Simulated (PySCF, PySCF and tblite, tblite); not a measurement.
**C9H10: conformers and averaged spectra**

Aim: find the conformers of C9H10 (`C=CCc1ccccc1`), weigh them, and average their properties.

Computed with tblite 0.8.0 (tight binding) and PySCF 2.14.0 (DFT, with response routines of our own); each step states its level. Atoms count from 0 throughout.

### Step 1. The molecule as given

19 atoms, charge 0, multiplicity 1; geometry from: MMFF94s geometry.

Bonds of the start (Å): C0–C1 1.35, C0–H10 1.08, C0–H9 1.08, C1–C2 1.49, C1–H11 1.10, C2–C3 1.52, C2–H12 1.09, C2–H13 1.10, C3–C4 1.41, C3–C8 1.39, C4–C5 1.40, C4–H14 1.08, C5–C6 1.40, C5–H15 1.09, C6–C7 1.40, C6–H16 1.09, C7–C8 1.40, C7–H17 1.08, C8–H18 1.09.

### Step 2. GFN2-xTB relaxation, conformer 1

The job: settings as JSON, then the geometry in Å.

```
{"job": {"xc": "GFN2-xTB", "basis": "xTB", "kind": "relax"}, "charge": 0, "multiplicity": 1}
C      3.253800     0.356000     0.595400
C      2.135800    -0.386100     0.701700
C      1.255200    -0.769900    -0.432700
C     -0.175900    -0.289800    -0.242100
C     -1.156000    -1.175700     0.261000
C     -2.469700    -0.733400     0.448100
C     -2.806000     0.591600     0.164600
C     -1.833100     1.475800    -0.304300
C     -0.524400     1.028600    -0.505400
H      3.843700     0.593400     1.472500
H      3.567100     0.753300    -0.362200
H      1.853700    -0.767100     1.695300
H      1.257200    -1.855900    -0.541200
H      1.627500    -0.362400    -1.386700
H     -0.906100    -2.198000     0.485400
H     -3.220600    -1.418800     0.839000
H     -3.825000     0.934700     0.326700
H     -2.104900     2.497500    -0.523700
H      0.217900     1.735500    -0.865700
```

Run with:

```sh
> OMP_NUM_THREADS=1 python ens_run.py task.json out
```

One launch serves the whole session.

Standard output:

```text
step      E/eV     max force
  0    -661.70853    1.586
  1    -661.75198    1.303
  2    -661.77388    0.316
  3    -661.78345    0.290
  4    -661.78955    0.235
  5    -661.79103    0.108
  6    -661.79234    0.114
  7    -661.79357    0.131
  8    -661.79451    0.074
  9    -661.79508    0.065
 10    -661.79550    0.071
 11    -661.79595    0.085
 12    -661.79640    0.060
 13    -661.79673    0.039
 14    -661.79673    0.039
 15    -661.79687    0.029
 16    -661.79713    0.029
 17    -661.79722    0.028
 18    -661.79740    0.024
 19    -661.79751    0.024
 20    -661.79766    0.033
 21    -661.79784    0.039
 22    -661.79802    0.028
 23    -661.79818    0.029
 24    -661.79835    0.032
 25    -661.79854    0.036
 26    -661.79870    0.040
 27    -661.79884    0.029
 28    -661.79896    0.022
 29    -661.79907    0.028
 30    -661.79916    0.028
 31    -661.79924    0.024
 32    -661.79933    0.023
 33    -661.79944    0.030
 34    -661.79958    0.035
 35    -661.79972    0.030
 36    -661.79982    0.022
 37    -661.79989    0.023
 38    -661.79997    0.028
 39    -661.80006    0.031
 40    -661.80016    0.030
 41    -661.80026    0.026
 42    -661.80035    0.024
 43    -661.80041    0.018
 44    -661.80045    0.014
 45    -661.80048    0.013
 46    -661.80050    0.010
 47    -661.80052    0.010
 48    -661.80054    0.012
 49    -661.80056    0.012
 50    -661.80058    0.010
 51    -661.80059    0.008
 52    -661.80061    0.010
 53    -661.80062    0.012
 54    -661.80064    0.009
 55    -661.80066    0.008
 56    -661.80067    0.010
 57    -661.80068    0.010
 58    -661.80070    0.008
 59    -661.80070    0.005
 60    -661.80071    0.005
 61    -661.80071    0.008
 62    -661.80072    0.009
 63    -661.80073    0.010
 64    -661.80074    0.013
 65    -661.80076    0.013
 66    -661.80078    0.014
 67    -661.80082    0.016
 68    -661.80086    0.016
 69    -661.80092    0.018
 70    -661.80098    0.018
 71    -661.80103    0.018
 72    -661.80107    0.016
 73    -661.80111    0.015
 74    -661.80114    0.013
 75    -661.80117    0.015
 76    -661.80120    0.018
 77    -661.80123    0.013
 78    -661.80125    0.008
 79    -661.80126    0.006
 80    -661.80126    0.004
 81    -661.80127    0.004
```

Relaxing gained 0.093 eV and moved the atoms by 0.08 Å on average (rms).

**GFN2-xTB relaxation, conformer 2**

The job: settings as JSON, then the geometry in Å.

```
{"job": {"xc": "GFN2-xTB", "basis": "xTB", "kind": "relax"}, "charge": 0, "multiplicity": 1}
C      2.469300    -0.190300     1.016500
C      2.417700    -0.372800    -0.318800
C      1.228500    -0.349500    -1.212100
C     -0.113600    -0.059500    -0.568800
C     -0.574000     1.248000    -0.406700
C     -1.803100     1.506500     0.200500
C     -2.572000     0.456200     0.680200
C     -2.116000    -0.854400     0.555600
C     -0.892300    -1.122100    -0.064400
H      3.397100    -0.238000     1.561500
H      1.565100     0.018800     1.597900
H      3.360800    -0.584200    -0.814600
H      1.154200    -1.304800    -1.733900
H      1.398100     0.405300    -1.998600
H      0.022700     2.090500    -0.775300
H     -2.149100     2.532000     0.323200
H     -3.524800     0.657700     1.168600
H     -2.724600    -1.686600     0.930800
H     -0.553800    -2.143700    -0.149100
```

Standard output:

```text
step      E/eV     max force
  0    -661.68070    1.989
  1    -661.72520    1.491
  2    -661.75112    0.330
  3    -661.76081    0.309
  4    -661.76809    0.285
  5    -661.77018    0.115
  6    -661.77202    0.133
  7    -661.77370    0.166
  8    -661.77518    0.100
  9    -661.77609    0.065
 10    -661.77674    0.071
 11    -661.77741    0.099
 12    -661.77819    0.082
 13    -661.77894    0.081
 14    -661.77960    0.064
 15    -661.78020    0.062
 16    -661.78085    0.061
 17    -661.78154    0.067
 18    -661.78217    0.060
 19    -661.78264    0.054
 20    -661.78301    0.052
 21    -661.78338    0.048
 22    -661.78380    0.063
 23    -661.78422    0.065
 24    -661.78453    0.051
 25    -661.78474    0.032
 26    -661.78474    0.032
 27    -661.78483    0.026
 28    -661.78505    0.024
 29    -661.78512    0.026
 30    -661.78529    0.026
 31    -661.78542    0.040
 32    -661.78556    0.036
 33    -661.78573    0.034
 34    -661.78594    0.038
 35    -661.78613    0.049
 36    -661.78629    0.045
 37    -661.78646    0.035
 38    -661.78665    0.035
 39    -661.78683    0.043
 40    -661.78701    0.042
 41    -661.78717    0.038
 42    -661.78732    0.037
 43    -661.78746    0.037
 44    -661.78759    0.032
 45    -661.78771    0.029
 46    -661.78783    0.027
 47    -661.78795    0.028
 48    -661.78805    0.029
 49    -661.78813    0.021
 50    -661.78820    0.022
 51    -661.78828    0.025
 52    -661.78835    0.026
 53    -661.78841    0.018
 54    -661.78847    0.021
 55    -661.78852    0.018
 56    -661.78858    0.021
 57    -661.78864    0.019
 58    -661.78868    0.015
 59    -661.78871    0.014
 60    -661.78873    0.014
 61    -661.78876    0.012
 62    -661.78879    0.013
 63    -661.78880    0.011
 64    -661.78881    0.009
 65    -661.78882    0.007
 66    -661.78883    0.005
 67    -661.78883    0.004
 68    -661.78883    0.004
```

Relaxing gained 0.108 eV and moved the atoms by 0.09 Å on average (rms).

### Step 3. DFT optimisation, start 1: PBE0-D3(BJ)/def2-SVP

The job: settings as JSON, then the geometry in Å.

```
{"job": {"kind": "geom", "xc": "PBE0", "basis": "def2-SVP", "d3": "d3bj", "grid": 1, "maxiter": 40}, "charge": 0, "multiplicity": 1}
C      3.132953     0.405970     0.618601
C      2.094868    -0.404416     0.692892
C      1.246143    -0.806599    -0.476973
C     -0.165090    -0.326530    -0.259506
C     -1.141337    -1.174048     0.245965
C     -2.425586    -0.711401     0.475260
C     -2.747286     0.607205     0.205304
C     -1.778516     1.460948    -0.294926
C     -0.496238     0.996552    -0.523410
H      3.708630     0.678507     1.486747
H      3.458211     0.827426    -0.318853
H      1.783089    -0.812480     1.645720
H      1.253069    -1.895767    -0.569809
H      1.653057    -0.373959    -1.392868
H     -0.896405    -2.205540     0.458570
H     -3.177236    -1.382309     0.865569
H     -3.749092     0.968947     0.384200
H     -2.022917     2.491725    -0.507034
H      0.259880     1.665020    -0.909908
```

Standard output:

```text
step      E/eV     max force
  0     -9477.69819   0.7563
  1     -9477.76457   0.1399
  2     -9477.76614   0.0759
  3     -9477.76738   0.1114
  4     -9477.76914   0.1379
  5     -9477.77161   0.0844
  6     -9477.77271   0.0592
  7     -9477.77405   0.0563
  8     -9477.77355   0.1145
  9     -9477.77287   0.1902
 10     -9477.77477   0.1097
 11     -9477.77484   0.0807
 12     -9477.77548   0.0657
 13     -9477.77558   0.0391
 14     -9477.77561   0.0335
 15     -9477.77562   0.0214
```

Run time: 3.8 min. Hardware: 1 thread of Arm Neoverse V1, shared host; peak memory 0.72 GiB.

The energy fell by 0.077 eV, and the atoms moved 0.40 Å (root mean square).

### Step 4. DFT optimisation, start 2: PBE0-D3(BJ)/def2-SVP

The job: settings as JSON, then the geometry in Å.

```
{"job": {"kind": "geom", "xc": "PBE0", "basis": "def2-SVP", "d3": "d3bj", "grid": 1, "maxiter": 40}, "charge": 0, "multiplicity": 1}
C      2.322551    -0.171883     0.996991
C      2.383229    -0.371125    -0.305385
C      1.216306    -0.349974    -1.253735
C      0.091267     0.531286    -0.793968
C      0.057437     1.874959    -1.144489
C     -0.964326     2.694859    -0.699573
C     -1.966477     2.180944     0.105520
C     -1.940497     0.843588     0.462486
C     -0.917920     0.025703     0.015629
H      3.204223    -0.202243     1.614363
H      1.392393     0.029626     1.501571
H      3.335644    -0.571533    -0.780947
H      0.858420    -1.377226    -1.376786
H      1.577588    -0.013338    -2.230809
H      0.839666     2.280905    -1.770512
H     -0.978855     3.737783    -0.981570
H     -2.764778     2.820226     0.453101
H     -2.719540     0.436594     1.090886
H     -0.900114    -1.017423     0.298733
```

Standard output:

```text
step      E/eV     max force
  0     -9477.66755   0.6845
  1     -9477.73781   0.3513
  2     -9477.75676   0.3865
  3     -9477.74174   0.7851
  4     -9477.76473   0.2478
  5     -9477.77001   0.3107
  6     -9477.77667   0.2283
  7     -9477.77990   0.2771
  8     -9477.78298   0.1004
  9     -9477.78463   0.1052
 10     -9477.78497   0.1668
 11     -9477.78543   0.0547
 12     -9477.78558   0.0391
 13     -9477.78570   0.0420
 14     -9477.78577   0.0331
 15     -9477.78586   0.0421
 16     -9477.78597   0.0166
```

Run time: 4.1 min. Hardware: 1 thread of Arm Neoverse V1, shared host; peak memory 0.74 GiB.

Gain 0.118 eV; displacement 0.26 Å root mean square.

### Step 5. Shieldings, conformer 1: WP04/pcSseg-1 in chloroform

The job: settings as JSON, then the geometry in Å.

```
{"job": {"xc": "WP04", "basis": "pcSseg-1", "solvent": "chloroform", "kind": "nmr", "pop": true}, "charge": 0, "multiplicity": 1}
C      3.264946     0.483135     0.319373
C      2.188967    -0.205261     0.704338
C      1.228866    -0.890693    -0.220309
C     -0.187374    -0.375994    -0.096163
C     -1.262923    -1.251658     0.082809
C     -2.569090    -0.772284     0.177576
C     -2.818486     0.596191     0.096718
C     -1.753057     1.480292    -0.077483
C     -0.450190     0.997670    -0.170230
H      3.927053     0.963064     1.045277
H      3.525839     0.588271    -0.739223
H      1.955196    -0.281337     1.774136
H      1.228806    -1.974777    -0.013520
H      1.576669    -0.771277    -1.261337
H     -1.073376    -2.327161     0.147906
H     -3.395716    -1.473107     0.318638
H     -3.840791     0.974471     0.172319
H     -1.939079     2.555655    -0.138879
H      0.383936     1.694051    -0.296405
```

Standard output:

```text
coarse grid: 15976 points
cycle   1  E = -357.5272120790  dE =  1.038e+00  |g| = 6.561e-01  |ddm| = 4.299e+00
cycle   2  E = -357.5139300873  dE =  1.328e-02  |g| = 6.987e-01  |ddm| = 1.438e+00
cycle   3  E = -357.6488071242  dE = -1.349e-01  |g| = 3.767e-02  |ddm| = 7.296e-01
cycle   4  E = -357.6489827868  dE = -1.757e-04  |g| = 2.325e-02  |ddm| = 5.627e-02
cycle   5  E = -357.6490946344  dE = -1.118e-04  |g| = 1.136e-02  |ddm| = 3.002e-02
cycle   6  E = -357.6491299796  dE = -3.535e-05  |g| = 2.191e-03  |ddm| = 1.122e-02
cycle   7  E = -357.6491311107  dE = -1.131e-06  |g| = 4.705e-04  |ddm| = 1.881e-03
final grid: 154592 points
cycle   8  E = -357.7317526051  dE = -6.926e-05  |g| = 8.121e-03  |ddm| = 6.555e-02
cycle   9  E = -357.7317500587  dE =  2.546e-06  |g| = 8.760e-03  |ddm| = 1.750e-02
cycle  10  E = -357.7317709747  dE = -2.092e-05  |g| = 4.959e-04  |ddm| = 9.005e-03
cycle  11  E = -357.7317710030  dE = -2.836e-08  |g| = 3.470e-04  |ddm| = 5.844e-04
cycle  12  E = -357.7317710317  dE = -2.866e-08  |g| = 7.868e-05  |ddm| = 2.886e-04
cycle  13  E = -357.7317710327  dE = -1.046e-09  |g| = 4.617e-05  |ddm| = 8.991e-05
cycle  14  E = -357.7317710333  dE = -5.547e-10  |g| = 3.432e-06  |ddm| = 3.800e-05
converged SCF energy = -357.7317710333

GIAO shielding tensors (ppm)
atom      isotropic    diamagn.    paramagn.     s11        s22        s33       span
  0 C       50.540     254.466    -203.926    -61.520     69.659    143.480    205.000
  1 C       25.813     257.045    -231.233    -98.967     33.010    143.395    242.362
  2 C      128.530     247.785    -119.255    112.069    129.097    144.425     32.356
  3 C       25.668     262.167    -236.498    -75.251     -6.537    158.793    234.044
  4 C       38.231     252.631    -214.400    -66.598     33.227    148.065    214.663
  5 C       38.970     254.569    -215.599    -71.732     26.814    161.829    233.560
  6 C       40.726     254.389    -213.663    -68.583     27.084    163.677    232.260
  7 C       39.031     255.031    -215.999    -72.359     26.896    162.557    234.916
  8 C       37.837     254.726    -216.889    -71.721     23.624    161.607    233.328
  9 H       26.358      27.948      -1.591     23.429     25.709     29.935      6.506
 10 H       26.259      31.124      -4.865     22.555     26.039     30.183      7.628
 11 H       25.791      32.137      -6.347     22.478     25.710     29.184      6.706
 12 H       28.364      31.157      -2.793     23.661     28.703     32.728      9.067
 13 H       28.200      32.006      -3.806     25.697     26.854     32.049      6.352
 14 H       24.446      33.395      -8.948     21.003     23.619     28.717      7.714
 15 H       24.357      29.406      -5.048     21.120     24.717     27.235      6.115
 16 H       24.420      28.947      -4.527     21.227     24.981     27.052      5.825
 17 H       24.337      30.992      -6.655     20.989     24.558     27.464      6.474
 18 H       24.348      35.527     -11.180     20.248     22.770     30.026      9.778
```

Wall time 31 s (1 thread of Arm Neoverse V1, shared host); peak memory 1.1 GiB.

This run: HOMO -8.10 eV, LUMO -2.33 eV; dipole 0.24 D.

### Step 6. Single-point energy, conformer 1: CAM-B3LYP/def2-SVPD in chloroform

Changed since step 5:

```diff
@@ -1,2 +1,2 @@
-{"job": {"xc": "WP04", "basis": "pcSseg-1", "solvent": "chloroform", "kind": "nmr", "pop": true}, "charge": 0, "multiplicity": 1}
+{"job": {"xc": "CAM-B3LYP", "basis": "def2-SVPD", "solvent": "chloroform", "kind": "sp"}, "charge": 0, "multiplicity": 1}
 C      3.264946     0.483135     0.319373
```

Standard output:

```text
coarse grid: 15976 points
cycle   1  E = -348.4083232618  dE =  1.463e+00  |g| = 3.056e-01  |ddm| = 2.082e+01
cycle   2  E = -348.4289860898  dE = -2.066e-02  |g| = 1.967e-01  |ddm| = 3.228e+00
cycle   3  E = -348.4389373129  dE = -9.951e-03  |g| = 4.059e-02  |ddm| = 8.389e-01
cycle   4  E = -348.4392689851  dE = -3.317e-04  |g| = 2.378e-02  |ddm| = 2.550e-01
cycle   5  E = -348.4394185260  dE = -1.495e-04  |g| = 2.007e-03  |ddm| = 7.457e-02
cycle   6  E = -348.4394196696  dE = -1.144e-06  |g| = 8.714e-04  |ddm| = 1.264e-02
final grid: 154592 points
cycle   7  E = -348.5143408051  dE = -4.144e-05  |g| = 3.237e-03  |ddm| = 2.877e-01
cycle   8  E = -348.5143420870  dE = -1.282e-06  |g| = 2.587e-03  |ddm| = 3.319e-02
cycle   9  E = -348.5143438878  dE = -1.801e-06  |g| = 3.023e-04  |ddm| = 1.177e-02
cycle  10  E = -348.5143439022  dE = -1.446e-08  |g| = 2.110e-04  |ddm| = 1.954e-03
cycle  11  E = -348.5143439142  dE = -1.200e-08  |g| = 2.459e-05  |ddm| = 7.810e-04
cycle  12  E = -348.5143439144  dE = -1.751e-10  |g| = 8.806e-06  |ddm| = 1.295e-04
converged SCF energy = -348.5143439144
```

Run time: 25 s. Hardware: 1 thread of Arm Neoverse V1, shared host; peak memory 1.3 GiB.

This run: HOMO -8.20 eV, LUMO 0.73 eV; dipole 0.28 D.

### Step 7. Shieldings, conformer 2: WP04/pcSseg-1 in chloroform

The job: settings as JSON, then the geometry in Å.

```
{"job": {"xc": "WP04", "basis": "pcSseg-1", "solvent": "chloroform", "kind": "nmr", "pop": false}, "charge": 0, "multiplicity": 1}
C      2.422854     0.076726     0.923373
C      2.347778    -0.503272    -0.274836
C      1.216206    -0.370983    -1.257122
C      0.081659     0.500840    -0.796394
C      0.085312     1.876054    -1.053967
C     -0.944878     2.693009    -0.592086
C     -1.997220     2.145015     0.140108
C     -2.010792     0.776472     0.406474
C     -0.978411    -0.036218    -0.057570
H      3.289845    -0.077588     1.570573
H      1.624707     0.724653     1.296677
H      3.173401    -1.146148    -0.606328
H      0.839520    -1.381557    -1.494555
H      1.623066     0.016230    -2.208134
H      0.910378     2.311140    -1.625171
H     -0.926610     3.764388    -0.806915
H     -2.807017     2.783442     0.501198
H     -2.832194     0.338081     0.978810
H     -0.991388    -1.108557     0.157372
```

Standard output:

```text
coarse grid: 15976 points
cycle   1  E = -357.5237997566  dE =  1.048e+00  |g| = 6.622e-01  |ddm| = 4.309e+00
cycle   2  E = -357.5042382238  dE =  1.956e-02  |g| = 7.196e-01  |ddm| = 1.472e+00
cycle   3  E = -357.6470654670  dE = -1.428e-01  |g| = 5.066e-02  |ddm| = 7.795e-01
cycle   4  E = -357.6472964432  dE = -2.310e-04  |g| = 3.934e-02  |ddm| = 7.787e-02
cycle   5  E = -357.6476713676  dE = -3.749e-04  |g| = 9.987e-03  |ddm| = 3.403e-02
cycle   6  E = -357.6476945160  dE = -2.315e-05  |g| = 2.564e-03  |ddm| = 8.529e-03
cycle   7  E = -357.6476959925  dE = -1.477e-06  |g| = 4.654e-04  |ddm| = 1.919e-03
final grid: 154592 points
cycle   8  E = -357.7313178866  dE = -6.393e-05  |g| = 8.416e-03  |ddm| = 6.849e-02
cycle   9  E = -357.7313144353  dE =  3.451e-06  |g| = 9.221e-03  |ddm| = 1.830e-02
cycle  10  E = -357.7313373981  dE = -2.296e-05  |g| = 5.276e-04  |ddm| = 9.529e-03
cycle  11  E = -357.7313374271  dE = -2.902e-08  |g| = 4.003e-04  |ddm| = 7.277e-04
cycle  12  E = -357.7313374686  dE = -4.143e-08  |g| = 6.773e-05  |ddm| = 3.385e-04
cycle  13  E = -357.7313374695  dE = -8.754e-10  |g| = 3.212e-05  |ddm| = 6.982e-05
cycle  14  E = -357.7313374697  dE = -2.501e-10  |g| = 4.392e-06  |ddm| = 2.495e-05
converged SCF energy = -357.7313374697

GIAO shielding tensors (ppm)
atom      isotropic    diamagn.    paramagn.     s11        s22        s33       span
  0 C       50.659     257.609    -206.950    -63.112     59.225    155.863    218.975
  1 C       23.897     256.221    -232.323    -94.513     24.376    141.829    236.343
  2 C      130.119     249.354    -119.235    116.246    126.370    147.741     31.495
  3 C       27.454     262.097    -234.643    -77.224     -1.153    160.739    237.963
  4 C       36.409     251.947    -215.538    -72.375     28.930    152.671    225.046
  5 C       39.015     254.419    -215.404    -71.980     26.717    162.308    234.288
  6 C       40.655     254.396    -213.740    -69.017     26.666    164.316    233.333
  7 C       39.004     255.322    -216.318    -71.997     26.702    162.307    234.304
  8 C       36.408     255.380    -218.972    -72.372     28.729    152.868    225.241
  9 H       26.479      27.997      -1.518     24.680     25.684     29.073      4.393
 10 H       27.413      34.763      -7.350     24.333     25.041     32.865      8.532
 11 H       25.511      28.556      -3.045     24.502     24.792     27.240      2.738
 12 H       28.292      31.883      -3.590     24.281     27.867     32.730      8.449
 13 H       28.299      29.784      -1.485     24.267     27.897     32.733      8.465
 14 H       24.425      32.756      -8.332     20.815     23.377     29.083      8.268
 15 H       24.290      28.749      -4.459     21.085     24.590     27.195      6.110
 16 H       24.356      28.956      -4.601     21.233     24.902     26.932      5.699
 17 H       24.289      31.557      -7.268     21.082     24.588     27.197      6.115
 18 H       24.425      35.752     -11.327     20.813     23.361     29.102      8.289
```

Wall time 30 s (1 thread of Arm Neoverse V1, shared host); peak memory 1.2 GiB.

Key values: HOMO -8.17 eV, LUMO -2.26 eV; dipole 0.45 D.

### Step 8. Single-point energy, conformer 2: CAM-B3LYP/def2-SVPD in chloroform

Changed since step 7:

```diff
@@ -1,2 +1,2 @@
-{"job": {"xc": "WP04", "basis": "pcSseg-1", "solvent": "chloroform", "kind": "nmr", "pop": false}, "charge": 0, "multiplicity": 1}
+{"job": {"xc": "CAM-B3LYP", "basis": "def2-SVPD", "solvent": "chloroform", "kind": "sp"}, "charge": 0, "multiplicity": 1}
 C      2.422854     0.076726     0.923373
```

Standard output:

```text
coarse grid: 15976 points
cycle   1  E = -348.4065605593  dE =  1.476e+00  |g| = 3.107e-01  |ddm| = 2.292e+01
cycle   2  E = -348.4268811010  dE = -2.032e-02  |g| = 2.078e-01  |ddm| = 3.505e+00
cycle   3  E = -348.4381033226  dE = -1.122e-02  |g| = 4.000e-02  |ddm| = 9.312e-01
cycle   4  E = -348.4384529237  dE = -3.496e-04  |g| = 2.192e-02  |ddm| = 2.326e-01
cycle   5  E = -348.4385743111  dE = -1.214e-04  |g| = 1.933e-03  |ddm| = 7.188e-02
cycle   6  E = -348.4385754329  dE = -1.122e-06  |g| = 7.722e-04  |ddm| = 1.070e-02
final grid: 154592 points
cycle   7  E = -348.5140642200  dE = -4.124e-05  |g| = 3.330e-03  |ddm| = 2.966e-01
cycle   8  E = -348.5140654716  dE = -1.252e-06  |g| = 2.735e-03  |ddm| = 3.670e-02
cycle   9  E = -348.5140674892  dE = -2.018e-06  |g| = 3.123e-04  |ddm| = 1.216e-02
cycle  10  E = -348.5140675065  dE = -1.734e-08  |g| = 2.119e-04  |ddm| = 1.880e-03
cycle  11  E = -348.5140675186  dE = -1.210e-08  |g| = 2.188e-05  |ddm| = 9.405e-04
cycle  12  E = -348.5140675188  dE = -1.579e-10  |g| = 7.372e-06  |ddm| = 1.393e-04
converged SCF energy = -348.5140675188
```

It took 26 s on 1 thread of Arm Neoverse V1, shared host; peak memory 1.3 GiB.

Key values: HOMO -8.28 eV, LUMO 0.83 eV; dipole 0.54 D.

(Continued in part 2 of 2.)
